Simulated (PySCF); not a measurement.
# C₃H₅B: spin-spin couplings and electronic excitations at several levels of theory, part 2 of 2

PySCF 2.14.0. Atoms count from 0.

### Step 8. TDDFT and polarisability: PBE/def2-SVPD

Job settings and geometry (Å):

```
{"job": {"kind": "uv", "xc": "PBE", "basis": "def2-SVPD", "ip": true}, "charge": 0, "multiplicity": 1}
B      1.620299     0.334862    -0.250784
C      0.125452     0.297196    -0.054084
C     -1.086421     0.676856     0.263239
C     -0.997180    -0.769353     0.034175
H      2.126931     0.992867    -1.129078
H      2.317120    -0.348581     0.463023
H     -1.687931     1.475314     0.693519
H     -1.325096    -1.201649    -0.921886
H     -1.034874    -1.477123     0.878346
```

Level: TDDFT PBE/def2-SVPD, vertical, gas phase, core orbitals frozen in the response.

Output:

```text
coarse grid: 7448 points
cycle   1  E = -141.6905145080  dE =  2.752e-01  |g| = 3.439e-01  |ddm| = 4.832e+00
cycle   2  E = -141.6398860700  dE =  5.063e-02  |g| = 5.502e-01  |ddm| = 1.352e+00
cycle   3  E = -141.7252172139  dE = -8.533e-02  |g| = 1.173e-01  |ddm| = 8.327e-01
cycle   4  E = -141.7279741295  dE = -2.757e-03  |g| = 5.670e-02  |ddm| = 2.198e-01
cycle   5  E = -141.7287353463  dE = -7.612e-04  |g| = 2.161e-02  |ddm| = 1.012e-01
cycle   6  E = -141.7288970533  dE = -1.617e-04  |g| = 4.454e-03  |ddm| = 3.856e-02
cycle   7  E = -141.7289021783  dE = -5.125e-06  |g| = 1.804e-03  |ddm| = 9.389e-03
final grid: 71696 points
cycle   8  E = -141.7612650405  dE = -1.423e-05  |g| = 9.033e-03  |ddm| = 8.298e-02
cycle   9  E = -141.7612195200  dE =  4.552e-05  |g| = 1.524e-02  |ddm| = 3.510e-02
cycle  10  E = -141.7612879745  dE = -6.845e-05  |g| = 2.341e-03  |ddm| = 2.279e-02
cycle  11  E = -141.7612895988  dE = -1.624e-06  |g| = 8.597e-04  |ddm| = 4.104e-03
cycle  12  E = -141.7612897915  dE = -1.927e-07  |g| = 9.847e-05  |ddm| = 1.204e-03
cycle  13  E = -141.7612897941  dE = -2.650e-09  |g| = 4.884e-05  |ddm| = 2.484e-04
cycle  14  E = -141.7612897947  dE = -6.344e-10  |g| = 9.176e-06  |ddm| = 7.197e-05
converged SCF energy = -141.7612897947

Static polarisability (au): isotropic 53.223, principal 39.019 47.875 72.776

Singlet excitations
state   eV       nm        f      main configurations
  1   3.7140    333.8   0.02889   H->L 0.93
  2   4.7415    261.5   0.05413   H-1->L 0.94
  3   5.6357    220.0   0.00352   H-2->L 0.93
  4   6.2055    199.8   0.01994   H->L+1 0.54, H-3->L 0.39
  5   6.3178    196.2   0.04567   H-3->L 0.39, H-1->L+1 0.31, H->L+1 0.23
  6   6.5450    189.4   0.00525   H->L+2 0.99
  7   6.7029    185.0   0.19461   H-1->L+1 0.66, H-3->L 0.17
  8   7.1537    173.3   0.00511   H->L+3 0.98
  9   7.3060    169.7   0.01667   H->L+4 0.98
 10   7.5072    165.2   0.01234   H-4->L 0.96

Triplet excitations (Tamm-Dancoff, eV): 2.9738 3.9592 4.6863 5.0604
Vertical ionisation energy (delta-SCF) = 9.3947 eV
Vertical electron affinity (delta-SCF) = 0.1492 eV
```

It took 28 s on 1 thread of Arm Neoverse V2, shared host; peak memory 0.48 GiB.

This run: HOMO -6.22 eV, LUMO -2.88 eV; lowest singlet 3.71 eV.

### Step 9. TDDFT and polarisability: B3LYP/def2-SVPD

Same as in step 8 but for these lines:

```diff
@@ -1,2 +1,2 @@
-{"job": {"kind": "uv", "xc": "PBE", "basis": "def2-SVPD", "ip": true}, "charge": 0, "multiplicity": 1}
+{"job": {"kind": "uv", "xc": "B3LYP", "basis": "def2-SVPD", "ip": true}, "charge": 0, "multiplicity": 1}
 B      1.620299     0.334862    -0.250784
```

Method: TDDFT B3LYP/def2-SVPD, vertical, gas phase, core orbitals frozen in the response.

Output:

```text
coarse grid: 7448 points
cycle   1  E = -141.9201518739  dE =  3.607e-01  |g| = 2.612e-01  |ddm| = 4.832e+00
cycle   2  E = -141.9122752234  dE =  7.877e-03  |g| = 3.217e-01  |ddm| = 9.606e-01
cycle   3  E = -141.9405449723  dE = -2.827e-02  |g| = 6.065e-02  |ddm| = 4.672e-01
cycle   4  E = -141.9411530834  dE = -6.081e-04  |g| = 3.446e-02  |ddm| = 1.159e-01
cycle   5  E = -141.9414472605  dE = -2.942e-04  |g| = 8.400e-03  |ddm| = 5.250e-02
cycle   6  E = -141.9414702405  dE = -2.298e-05  |g| = 1.972e-03  |ddm| = 1.683e-02
cycle   7  E = -141.9414713205  dE = -1.080e-06  |g| = 6.053e-04  |ddm| = 3.798e-03
final grid: 71696 points
cycle   8  E = -141.9724874415  dE = -1.888e-05  |g| = 3.363e-03  |ddm| = 7.241e-02
cycle   9  E = -141.9724850154  dE =  2.426e-06  |g| = 4.493e-03  |ddm| = 1.140e-02
cycle  10  E = -141.9724908094  dE = -5.794e-06  |g| = 3.916e-04  |ddm| = 6.187e-03
cycle  11  E = -141.9724908382  dE = -2.881e-08  |g| = 2.522e-04  |ddm| = 8.444e-04
cycle  12  E = -141.9724908548  dE = -1.662e-08  |g| = 4.123e-05  |ddm| = 3.325e-04
cycle  13  E = -141.9724908552  dE = -4.159e-10  |g| = 1.467e-05  |ddm| = 8.439e-05
converged SCF energy = -141.9724908552

Static polarisability (au): isotropic 51.782, principal 38.491 47.194 69.661

Singlet excitations
state   eV       nm        f      main configurations
  1   4.0746    304.3   0.03760   H->L 0.94
  2   5.0659    244.7   0.05932   H-1->L 0.92
  3   6.0679    204.3   0.00547   H-2->L 0.90
  4   6.4345    192.7   0.04785   H->L+1 0.76, H-3->L 0.15
  5   6.5911    188.1   0.00265   H-3->L 0.49, H-1->L+1 0.43
  6   6.7860    182.7   0.00325   H->L+2 0.97
  7   7.0519    175.8   0.20467   H-1->L+1 0.50, H-3->L 0.28, H->L+1 0.09
  8   7.3874    167.8   0.00763   H->L+3 0.85, H->L+4 0.12
  9   7.5848    163.5   0.01599   H->L+4 0.87, H->L+3 0.11
 10   7.8517    157.9   0.02513   H-1->L+2 0.96

Triplet excitations (Tamm-Dancoff, eV): 3.1958 4.3203 4.8727 5.4998
Vertical ionisation energy (delta-SCF) = 9.5077 eV
Vertical electron affinity (delta-SCF) = 0.0596 eV
```

Run time: 29 s. Hardware: 1 thread of Arm Neoverse V2, shared host; peak memory 0.55 GiB.

In short: HOMO -7.10 eV, LUMO -2.12 eV; lowest singlet 4.07 eV.

### Step 10. Excited states and response: PBE0/def2-SVPD

Same as in step 9 but for these lines:

```diff
@@ -1,2 +1,2 @@
-{"job": {"kind": "uv", "xc": "B3LYP", "basis": "def2-SVPD", "ip": true}, "charge": 0, "multiplicity": 1}
+{"job": {"kind": "uv", "xc": "PBE0", "basis": "def2-SVPD", "ip": true}, "charge": 0, "multiplicity": 1}
 B      1.620299     0.334862    -0.250784
```

Method: TDDFT PBE0/def2-SVPD, vertical, gas phase, core orbitals frozen in the response.

Output:

```text
coarse grid: 7448 points
cycle   1  E = -141.7417444061  dE =  3.855e-01  |g| = 2.287e-01  |ddm| = 4.372e+00
cycle   2  E = -141.7398251153  dE =  1.919e-03  |g| = 2.583e-01  |ddm| = 8.237e-01
cycle   3  E = -141.7576141184  dE = -1.779e-02  |g| = 5.663e-02  |ddm| = 4.012e-01
cycle   4  E = -141.7581678671  dE = -5.537e-04  |g| = 3.024e-02  |ddm| = 1.077e-01
cycle   5  E = -141.7583989418  dE = -2.311e-04  |g| = 6.294e-03  |ddm| = 4.867e-02
cycle   6  E = -141.7584120294  dE = -1.309e-05  |g| = 1.402e-03  |ddm| = 1.334e-02
cycle   7  E = -141.7584125704  dE = -5.410e-07  |g| = 4.458e-04  |ddm| = 2.743e-03
final grid: 71696 points
cycle   8  E = -141.7820727275  dE = -1.477e-05  |g| = 4.791e-03  |ddm| = 5.210e-02
cycle   9  E = -141.7820707100  dE =  2.018e-06  |g| = 5.594e-03  |ddm| = 1.569e-02
cycle  10  E = -141.7820795468  dE = -8.837e-06  |g| = 4.562e-04  |ddm| = 7.942e-03
cycle  11  E = -141.7820796070  dE = -6.015e-08  |g| = 1.894e-04  |ddm| = 1.123e-03
cycle  12  E = -141.7820796161  dE = -9.099e-09  |g| = 6.480e-05  |ddm| = 3.154e-04
cycle  13  E = -141.7820796171  dE = -9.859e-10  |g| = 1.596e-05  |ddm| = 9.588e-05
converged SCF energy = -141.7820796171

Static polarisability (au): isotropic 51.168, principal 38.015 46.598 68.892

Singlet excitations
state   eV       nm        f      main configurations
  1   4.1562    298.3   0.03916   H->L 0.94
  2   5.1451    241.0   0.05881   H-1->L 0.92
  3   6.1240    202.5   0.00624   H-2->L 0.91
  4   6.5147    190.3   0.04531   H->L+1 0.74, H-3->L 0.20
  5   6.6719    185.8   0.00542   H-3->L 0.44, H-1->L+1 0.42
  6   7.0201    176.6   0.00316   H->L+2 0.95
  7   7.1733    172.8   0.20885   H-1->L+1 0.51, H-3->L 0.25, H->L+1 0.09
  8   7.6447    162.2   0.00711   H->L+3 0.79, H->L+4 0.16
  9   7.8455    158.0   0.01637   H->L+4 0.81, H->L+3 0.15
 10   8.0806    153.4   0.05127   H-4->L 0.66, H-2->L+1 0.20

Triplet excitations (Tamm-Dancoff, eV): 3.1735 4.3351 4.8594 5.4675
Vertical ionisation energy (delta-SCF) = 9.4820 eV
Vertical electron affinity (delta-SCF) = 0.0983 eV
```

Wall time 30 s (1 thread of Arm Neoverse V2, shared host); peak memory 0.55 GiB.

This run: HOMO -7.30 eV, LUMO -1.91 eV; lowest singlet 4.16 eV.

### Step 11. TDDFT and polarisability: BHandHLYP/def2-SVPD

Same as in step 10 but for these lines:

```diff
@@ -1,2 +1,2 @@
-{"job": {"kind": "uv", "xc": "PBE0", "basis": "def2-SVPD", "ip": true}, "charge": 0, "multiplicity": 1}
+{"job": {"kind": "uv", "xc": "BHandHLYP", "basis": "def2-SVPD", "ip": true}, "charge": 0, "multiplicity": 1}
 B      1.620299     0.334862    -0.250784
```

With the program's defaults for keys left out, this is: TDDFT BHandHLYP/def2-SVPD, vertical, gas phase, core orbitals frozen in the response.

Output:

```text
coarse grid: 7448 points
cycle   1  E = -141.8340724573  dE =  5.135e-01  |g| = 2.127e-01  |ddm| = 4.268e+00
cycle   2  E = -141.8471323168  dE = -1.306e-02  |g| = 1.266e-01  |ddm| = 6.788e-01
cycle   3  E = -141.8505294739  dE = -3.397e-03  |g| = 6.312e-02  |ddm| = 2.587e-01
cycle   4  E = -141.8514923944  dE = -9.629e-04  |g| = 1.796e-02  |ddm| = 1.033e-01
cycle   5  E = -141.8515751683  dE = -8.277e-05  |g| = 2.553e-03  |ddm| = 2.922e-02
cycle   6  E = -141.8515776831  dE = -2.515e-06  |g| = 6.973e-04  |ddm| = 5.605e-03
final grid: 71696 points
cycle   7  E = -141.8723822189  dE = -9.492e-06  |g| = 1.901e-03  |ddm| = 4.320e-02
cycle   8  E = -141.8723823637  dE = -1.447e-07  |g| = 1.890e-03  |ddm| = 6.722e-03
cycle   9  E = -141.8723833133  dE = -9.497e-07  |g| = 1.845e-04  |ddm| = 2.533e-03
cycle  10  E = -141.8723833186  dE = -5.247e-09  |g| = 1.540e-04  |ddm| = 4.751e-04
cycle  11  E = -141.8723833248  dE = -6.215e-09  |g| = 1.544e-05  |ddm| = 2.455e-04
cycle  12  E = -141.8723833249  dE = -1.104e-10  |g| = 8.414e-06  |ddm| = 4.791e-05
converged SCF energy = -141.8723833249

Static polarisability (au): isotropic 49.852, principal 37.548 46.027 65.980

Singlet excitations
state   eV       nm        f      main configurations
  1   4.5361    273.3   0.05124   H->L 0.93
  2   5.4969    225.6   0.05948   H-1->L 0.87
  3   6.5649    188.9   0.01167   H-2->L 0.84
  4   6.6809    185.6   0.05905   H->L+2 0.74, H->L+1 0.10, H-3->L 0.08
  5   6.9446    178.5   0.00272   H-3->L 0.43, H-1->L+2 0.38
  6   7.1657    173.0   0.00188   H->L+1 0.77, H->L+2 0.10, H->L+3 0.09
  7   7.5619    164.0   0.17380   H-1->L+2 0.37, H-3->L 0.26, H-2->L+2 0.10
  8   7.8020    158.9   0.00819   H->L+3 0.58, H->L+4 0.28
  9   8.0669    153.7   0.01861   H->L+4 0.65, H->L+3 0.22
 10   8.3788    148.0   0.02384   H-1->L+1 0.76, H-1->L+2 0.09

Triplet excitations (Tamm-Dancoff, eV): 3.3181 4.7323 5.1099 5.9259
Vertical ionisation energy (delta-SCF) = 9.3809 eV
```

It took 12 s on 1 thread of Arm Neoverse V2, shared host; peak memory 0.54 GiB.

This run: HOMO -8.25 eV, LUMO -0.86 eV; lowest singlet 4.54 eV.

### Step 12. TDDFT and polarisability: CAM-B3LYP/def2-SVPD

Same as in step 11 but for these lines:

```diff
@@ -1,2 +1,2 @@
-{"job": {"kind": "uv", "xc": "BHandHLYP", "basis": "def2-SVPD", "ip": true}, "charge": 0, "multiplicity": 1}
+{"job": {"kind": "uv", "xc": "CAM-B3LYP", "basis": "def2-SVPD", "ip": true}, "charge": 0, "multiplicity": 1}
 B      1.620299     0.334862    -0.250784
```

With the program's defaults for keys left out, this is: TDDFT CAM-B3LYP/def2-SVPD, vertical, gas phase, core orbitals frozen in the response.

Output:

```text
coarse grid: 7448 points
cycle   1  E = -141.8242052453  dE =  4.920e-01  |g| = 2.028e-01  |ddm| = 4.642e+00
cycle   2  E = -141.8333564071  dE = -9.151e-03  |g| = 1.480e-01  |ddm| = 6.659e-01
cycle   3  E = -141.8385237518  dE = -5.167e-03  |g| = 4.941e-02  |ddm| = 2.638e-01
cycle   4  E = -141.8390644148  dE = -5.407e-04  |g| = 2.037e-02  |ddm| = 9.190e-02
cycle   5  E = -141.8391689224  dE = -1.045e-04  |g| = 2.916e-03  |ddm| = 3.207e-02
cycle   6  E = -141.8391720696  dE = -3.147e-06  |g| = 7.944e-04  |ddm| = 6.622e-03
final grid: 71696 points
cycle   7  E = -141.8709597962  dE = -1.651e-05  |g| = 2.312e-03  |ddm| = 5.024e-02
cycle   8  E = -141.8709599491  dE = -1.529e-07  |g| = 2.363e-03  |ddm| = 8.059e-03
cycle   9  E = -141.8709614072  dE = -1.458e-06  |g| = 2.132e-04  |ddm| = 3.063e-03
cycle  10  E = -141.8709614139  dE = -6.684e-09  |g| = 1.875e-04  |ddm| = 5.644e-04
cycle  11  E = -141.8709614230  dE = -9.125e-09  |g| = 2.193e-05  |ddm| = 2.930e-04
cycle  12  E = -141.8709614233  dE = -2.455e-10  |g| = 1.207e-05  |ddm| = 6.652e-05
converged SCF energy = -141.8709614233

Static polarisability (au): isotropic 50.720, principal 38.143 46.595 67.422

Singlet excitations
state   eV       nm        f      main configurations
  1   4.3438    285.4   0.04251   H->L 0.93
  2   5.2918    234.3   0.05974   H-1->L 0.88
  3   6.2981    196.9   0.01370   H-2->L 0.86
  4   6.5670    188.8   0.04610   H->L+2 0.57, H->L+1 0.20, H-3->L 0.18
  5   6.7417    183.9   0.00128   H-3->L 0.38, H-1->L+2 0.34
  6   7.0816    175.1   0.00189   H->L+1 0.64, H->L+2 0.20, H->L+3 0.10
  7   7.3315    169.1   0.18541   H-1->L+2 0.32, H-3->L 0.25, H-1->L+1 0.12
  8   7.7312    160.4   0.00919   H->L+3 0.55, H->L+4 0.32
  9   7.9851    155.3   0.01672   H->L+4 0.60, H->L+3 0.24
 10   8.1957    151.3   0.00879   H-1->L+1 0.60, H-1->L+2 0.14

Triplet excitations (Tamm-Dancoff, eV): 3.2933 4.5306 5.0113 5.6980
Vertical ionisation energy (delta-SCF) = 9.5574 eV
Vertical electron affinity (delta-SCF) = 0.0375 eV
```

It took 30 s on 1 thread of Arm Neoverse V2, shared host; peak memory 0.58 GiB.

This run: HOMO -8.59 eV, LUMO -0.81 eV; lowest singlet 4.34 eV.

### Step 13. Side by side: spin-spin couplings

Couplings (Hz), each a mean over the pairs like the one named, with basis size and wall time:

```tsv
run	C2–H6	C3–H7	B0–H4	B0–C1	C1–C2	C2–C3	H7–H8	functions	time
B3LYP/def2-TZVP	234.2	172.1	138.2	95.4	61.0	15.8	7.8	154	14 s
B3LYP/cc-pVTZ	229.8	162.8	138.5	88.3	89.4	17.3	7.9	190	19 s
B3LYP/6-31G*	223.6	178.9	151.6	103.4	66.1	27.5	5.1	66	4.9 s
```

### Step 14. Run by run: electronic excitations

Excitations and ground-state properties, with basis size and wall time:

```tsv
run	lowest singlet (eV)	brightest (eV)	f	gap (eV)	α (Å³)	μ (D)	functions	time
HF/def2-SVPD	5.16	8.20	0.086	11.32	7.14	0.66	120	2.5 s
LDA/def2-SVPD	3.58	6.66	0.165	3.20	8.02	0.98	120	21 s
PBE/def2-SVPD	3.71	6.70	0.195	3.34	7.89	0.96	120	28 s
B3LYP/def2-SVPD	4.07	7.05	0.205	4.98	7.67	0.85	120	29 s
PBE0/def2-SVPD	4.16	7.17	0.209	5.39	7.58	0.84	120	30 s
BHandHLYP/def2-SVPD	4.54	7.56	0.174	7.39	7.39	0.75	120	12 s
CAM-B3LYP/def2-SVPD	4.34	7.33	0.185	7.78	7.52	0.78	120	30 s
```

### Step 15. What came out

The summary covers parts 1 to 2.

| quantity | value |
| --- | --- |
| point group | C1 |
| rotational constants (main isotopes) | 21.81, 6.57, 5.41 GHz |
| largest coupling of the table (B3LYP/def2-TZVP) | 1J(C,H) C2–H6, 234.2 Hz |
| lowest singlet (HF/def2-SVPD) | 5.16 eV (240 nm), f = 0.083 |
| brightest single state of those computed | state 7, 8.20 eV, f = 0.086 |
| lowest triplet | 3.11 eV |
| vertical ionisation energy (ΔSCF) | 8.39 eV |
| range of J(C2,H6), mean over like pairs | 223.6 to 234.2 Hz |
| range of the lowest singlet | 3.58 to 5.16 eV |

In words: Single values in the summary come from the first run of each kind that ended normally (B3LYP/def2-TZVP; HF/def2-SVPD), which need not be the best level. The optimisation took 11 steps and gained 0.165 eV; among the close pairs (by a distance rule), B0–H5 changed most, from 1.137 to 1.209 Å. In the run at B3LYP/def2-TZVP, the largest coupling of the table is C2–H6, 234.2 Hz, of which the Fermi-contact term gives 233.9 Hz. Couplings across rotatable bonds belong to this one conformer; where others are populated, the observed values are averages. The lowest singlet, at 5.16 eV, is HOMO→LUMO 0.84 and is bright; of the 10 states computed, the strongest absorption comes from state 7 at 8.20 eV (the last state computed is bright too, and its partners may lie past the list). The lowest triplet lies 2.05 eV below the lowest singlet (triplets in Tamm-Dancoff, singlets in full TDDFT). At HF/def2-SVPD, the highest states lie near or above the ionisation energy, where they hang on the basis. The orbital energy would give 9.66 eV for ionisation, ΔSCF gives 8.39 eV. The coupling C2–H6, as a mean over pairs of its kind, runs from 223.6 Hz (B3LYP/6-31G*) to 234.2 Hz (B3LYP/def2-TZVP). The lowest singlet runs from 3.58 eV (LDA/def2-SVPD) to 5.16 eV (HF/def2-SVPD), while the orbital gap spans 3.20 to 11.32 eV: the excitation energy moves far less from run to run than the orbital gap does. The lowest state need not be the same one in every run. The runs solved for a few states only, so the brightest column depends on that window. Couplings from bases without tight functions are rough.
